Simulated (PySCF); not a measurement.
# B3LYP/def2-SVP run of VHCl2O2 (SMILES [O]=[V]([OH])([Cl])[Cl])

What is the vertical ionisation energy of VHCl2O2 at B3LYP/def2-SVP? Input form: a Python script.

The calculation is run with PySCF 2.14.0.

### Step 1. The structure to begin with

VHCl2O2 has 6 atoms, charge 0, and is taken as a singlet. SMILES: `[O]=[V]([OH])([Cl])[Cl]`. Geometry: relaxed at PBE0-D4/def2-TZVP. This is one conformer, not always the lowest.

Bond lengths: O1–V2 1.544 Å, V2–O3 1.737 Å, V2–Cl4 2.143 Å, V2–Cl5 2.143 Å, O3–H6 0.963 Å. Angles: O1–V2–O3 108.4°, O1–V2–Cl4 108.6°, O1–V2–Cl5 108.6°, O3–V2–Cl4 110.2°, O3–V2–Cl5 110.2°, Cl4–V2–Cl5 110.8°, V2–O3–H6 122.9°.

### Step 2. A single-point energy at B3LYP/def2-SVP

job.py

```python
from pyscf import gto, dft

mol = gto.Mole()
mol.atom = '''
O     -1.255600     0.097700     1.020500
V     -0.268500     0.117800    -0.166200
O      1.258700    -0.503500     0.381200
Cl    -1.054400    -1.119700    -1.729800
Cl    -0.047700     2.141200    -0.837600
H      1.409500    -0.797400     1.285700
'''
mol.spin = 0
mol.max_memory = 1860
mol.verbose = 4
mol.basis = 'def2-svp'
mol.build()

ks = dft.RKS(mol, xc='b3lyp')
ks.conv_tol = 1e-10
ks.grids.level = 8
ks.kernel()
if not ks.converged:
    ks = ks.newton().run(ks.mo_coeff, ks.mo_occ)

e_tot = ks.e_tot
print('E = %.10f Eh' % e_tot)
```

Launch:

```bash
OMP_NUM_THREADS=1 python job.py
```

Output:

```text
PySCF version 2.14.0

[... 80 lines left out ...]
converged SCF energy = -2015.15806595103
E = -2015.1580659510 Eh
```

Run time: 33 s. Hardware: 1 thread of Intel Xeon 6975P-C (Granite Rapids), shared host; peak memory 0.56 GiB.

### Step 3. The doublet cation at the same level

mol.xyz

```xyz
6
Cl2HO2V
O     -1.255600     0.097700     1.020500
V     -0.268500     0.117800    -0.166200
O      1.258700    -0.503500     0.381200
Cl    -1.054400    -1.119700    -1.729800
Cl    -0.047700     2.141200    -0.837600
H      1.409500    -0.797400     1.285700
```

calc.py

```python
from pyscf import gto, dft

mol = gto.Mole()
mol.atom = 'mol.xyz'
mol.verbose = 4
mol.max_memory = 1860
mol.charge = 1
mol.basis = 'def2-svp'
mol.spin = 1
mol.build()

ks = dft.UKS(mol)
ks.xc = 'b3lyp'
ks.conv_tol = 1e-10
ks.grids.level = 8
ks.kernel()
if not ks.converged:
    ks = ks.newton().run(ks.mo_coeff, ks.mo_occ)

energy = ks.e_tot
print('Final energy', energy)
```

Launch:

```bash
OMP_NUM_THREADS=1 python calc.py
```

Output:

```text
PySCF version 2.14.0

[... 55 lines left out ...]
WARN: HOMO -0.400263066418114 >= LUMO -0.400263066418115
[... 114 lines left out ...]
converged SCF energy = -2014.74462077162  <S^2> = 0.77407322  2S+1 = 2.0239301
Final energy -2014.7446207716164
```

Run time: 1.9 min. Hardware: 1 thread of Intel Xeon 6975P-C (Granite Rapids), shared host; peak memory 0.57 GiB.

### Step 4. What came out

At B3LYP/def2-SVP:

```
                                          quantity           value
                     singlet VHCl2O2: total energy  -2015.15807 Eh
                    singlet VHCl2O2: dipole moment          2.28 D
                      singlet VHCl2O2: HOMO energy        -8.83 eV
                      singlet VHCl2O2: LUMO energy        -3.91 eV
                    singlet VHCl2O2: HOMO–LUMO gap         4.92 eV
                      doublet cation: total energy  -2014.74462 Eh
doublet cation: HOMO energy (highest over α and β)       -15.21 eV
 doublet cation: LUMO energy (lowest over α and β)       -13.66 eV
                              doublet cation: ⟨S²⟩           0.774
vertical ionisation energy (to the doublet cation)       11.250 eV
```

Removing an electron at fixed nuclei costs 11.25 eV (259 kcal/mol). −ε(HOMO) before ionisation, 8.83 eV, is 2.42 eV below this ionisation energy. Mulliken charges (singlet VHCl2O2) run from -0.37 on O3 to +0.77 on V2; they depend strongly on the basis.
